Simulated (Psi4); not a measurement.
# RbF (SMILES [F][Rb]) at TPSS/def2-TZVPD (core potential, sweep point 4)

What is the energy change on altering one bond length of RbF at TPSS/def2-TZVPD (core potential, sweep point 4)? The job is set up through a Python script.

The calculation is run with Psi4 1.11.

### Step 1. The system as given

RbF: 2 atoms, total charge 0, spin state singlet. SMILES: `[F][Rb]`. The coordinates come from a PBE0-D4/def2-TZVP relaxation.

Bond lengths: F1–Rb2 2.340 Å.

### Step 2. A single-point energy at TPSS/def2-TZVPD (core potential, sweep point 4)

Input file calc.py:

```python
import psi4

psi4.set_memory(1600000000)
psi4.set_num_threads(1)
psi4.set_output_file('frb.out', False)

mol = psi4.geometry("""
F      0.000000     0.000000    -0.070970
Rb     0.000000     0.000000     2.268560
symmetry c1
""")

psi4.set_options({
    'basis': 'def2-TZVPD',
    'reference': 'rks',
    'puream': True,
    'scf_type': 'pk',
    'dft_radial_points': 99,
    'dft_spherical_points': 590,
})

energy_value, wavefunction = psi4.energy("tpss", return_wfn=True)
print('E =', round(energy_value, 9))
for k, v in sorted(psi4.core.scalar_variables().items()):
    print(f'{k:45s} {v:18.10f}')
```

The run is started by

```sh
$ python calc.py
```

frb.out:

```text
[...]
    !!!  WARNING: ECP capability is in beta. Please check occupations closely.  !!!
[...]
  Running in c1 symmetry.
[...]
  Nuclear repulsion =   18.321352606835564
[...]
  Multiplicity = 1
[...]
  Nalpha       = 9
  Nbeta        = 9
[...]
    Number of basis functions: 73
[...]
   @RKS iter   1:  -123.84202158227698   -5.57448e-01   9.84483e-03 DIIS/ADIIS
[...]
   @RKS iter   9:  -124.03729080854214   -2.91925e-09   1.93219e-07 DIIS
[...]
    Orbital Energies [Eh]
    ---------------------
    Doubly Occupied:
       1A    -24.190950     2A     -1.183279     3A     -0.863371
       4A     -0.578748     5A     -0.578748     6A     -0.562888
       7A     -0.166719     8A     -0.166719     9A     -0.165956
[...]
  @RKS Final Energy:  -124.03729080854214
   => Energetics <=
    Nuclear Repulsion Energy =             18.3213526068355641
    One-Electron Energy =                -218.0197630340094577
    Two-Electron Energy =                  89.9608144082650938
    DFT Exchange-Correlation Energy =     -14.2996947896333442
    Empirical Dispersion Energy =           0.0000000000000000
    VV10 Nonlocal Energy =                  0.0000000000000000
    Total Energy =                       -124.0372908085421386
[...]
 Multipole Moments:
 ------------------------------------------------------------------------------------
     Multipole            Electronic (a.u.)      Nuclear  (a.u.)        Total (a.u.)
 ------------------------------------------------------------------------------------
 L = 1.  Multiply by 2.5417464519 to convert [e a0] to [Debye]
 Dipole X            :         -0.0000000            0.0000000           -0.0000000
 Dipole Y            :          0.0000000            0.0000000            0.0000000
 Dipole Z            :         28.7151431          -25.2397745            3.4753686
 Magnitude           :                                                    3.4753686
[...]
```

Standard output:

```text
E = -124.037290809
CURRENT ENERGY                                   -124.0372908085
CURRENT REFERENCE ENERGY                         -124.0372908085
DD SOLVATION ENERGY                                 0.0000000000
DFT FUNCTIONAL TOTAL ENERGY                      -124.0372908085
DFT TOTAL ENERGY                                 -124.0372908085
DFT VV10 ENERGY                                     0.0000000000
DFT XC ENERGY                                     -14.2996947896
GRID ELECTRONS ALPHA                                8.9999986551
GRID ELECTRONS BETA                                 8.9999986551
GRID ELECTRONS TOTAL                               17.9999973103
NUCLEAR REPULSION ENERGY                           18.3213526068
ONE-ELECTRON ENERGY                              -218.0197630340
PCM POLARIZATION ENERGY                             0.0000000000
PE ENERGY                                           0.0000000000
SCF ITERATION ENERGY                             -124.0372908085
SCF ITERATIONS                                      9.0000000000
SCF TOTAL ENERGY                                 -124.0372908085
TWO-ELECTRON ENERGY                                89.9608144083
XC GRID RADIAL POINTS                              99.0000000000
XC GRID SPHERICAL POINTS                          590.0000000000
XC GRID TOTAL POINTS                           112574.0000000000
```

Wall time 12 s (1 thread of Intel Xeon at 2.70GHz, shared host); peak memory 0.76 GiB.

### Step 3. The distorted shape

Input file run.py:

```python
import psi4

psi4.set_memory(1600000000)
psi4.set_num_threads(1)
psi4.core.set_output_file('run.log', False)

mol = psi4.geometry("""
0 1
F      0.000000     0.000000    -0.538840
Rb     0.000000     0.000000     2.268560
symmetry c1
""")

psi4.set_options(dict(basis='def2-TZVPD', reference='rks', puream=True, scf_type='pk', dft_radial_points=99, dft_spherical_points=590))

E, wfn = psi4.energy("tpss", return_wfn=True)
print(f'tpss energy: {E:.10f} Eh')
```

The run is started by

```sh
$ python run.py
```

run.log:

```text
[...]
    !!!  WARNING: ECP capability is in beta. Please check occupations closely.  !!!
[...]
  Running in c1 symmetry.
[...]
  Nuclear repulsion =   15.267989621810221
[...]
  Multiplicity = 1
[...]
  Nalpha       = 9
  Nbeta        = 9
[...]
    Number of basis functions: 73
[...]
   @RKS iter   1:  -123.82735375901571   -5.79477e-01   9.78420e-03 ADIIS/DIIS
[...]
   @RKS iter   9:  -124.02302410246075   -1.62557e-08   3.67087e-07 DIIS
[...]
    Orbital Energies [Eh]
    ---------------------
    Doubly Occupied:
       1A    -24.172953     2A     -1.215652     3A     -0.832776
       4A     -0.609353     5A     -0.609353     6A     -0.597710
       7A     -0.146149     8A     -0.138825     9A     -0.138825
[...]
  @RKS Final Energy:  -124.02302410246075
   => Energetics <=
    Nuclear Repulsion Energy =             15.2679896218102211
    One-Electron Energy =                -211.9005138563290984
    Two-Electron Energy =                  86.8690873834409274
    DFT Exchange-Correlation Energy =     -14.2595872513827953
    Empirical Dispersion Energy =           0.0000000000000000
    VV10 Nonlocal Energy =                  0.0000000000000000
    Total Energy =                       -124.0230241024607523
[...]
 Multipole Moments:
 ------------------------------------------------------------------------------------
     Multipole            Electronic (a.u.)      Nuclear  (a.u.)        Total (a.u.)
 ------------------------------------------------------------------------------------
 L = 1.  Multiply by 2.5417464519 to convert [e a0] to [Debye]
 Dipole X            :          0.0000000            0.0000000            0.0000000
 Dipole Y            :          0.0000000            0.0000000            0.0000000
 Dipole Z            :         34.7259820          -30.2873410            4.4386410
 Magnitude           :                                                    4.4386410
[...]
```

The script printed:

```text
tpss energy: -124.0230241025 Eh
```

It took 9.6 s on 1 thread of Intel Xeon at 2.70GHz, shared host; peak memory 0.76 GiB.

### Step 4. What came out

Level: TPSS/def2-TZVPD (core potential, sweep point 4).

```
                                                          quantity          value
                                         first shape: total energy  -124.03729 Eh
                                        first shape: dipole moment         8.83 D
                                          first shape: HOMO energy       -4.52 eV
                                          first shape: LUMO energy       -1.45 eV
                                        first shape: HOMO–LUMO gap        3.07 eV
                                     distorted shape: total energy  -124.02302 Eh
                                    distorted shape: dipole moment        11.28 D
                                      distorted shape: HOMO energy       -3.78 eV
                                      distorted shape: LUMO energy       -1.84 eV
                                    distorted shape: HOMO–LUMO gap        1.94 eV
energy change with the F1–Rb2 bond stretched from 2.340 to 2.807 Å       0.388 eV
```

With the F1–Rb2 bond stretched from 2.340 to 2.807 Å the energy rises by 0.39 eV (37.5 kJ/mol). The first shape isn't relaxed at this level, so the change isn't measured from a minimum.
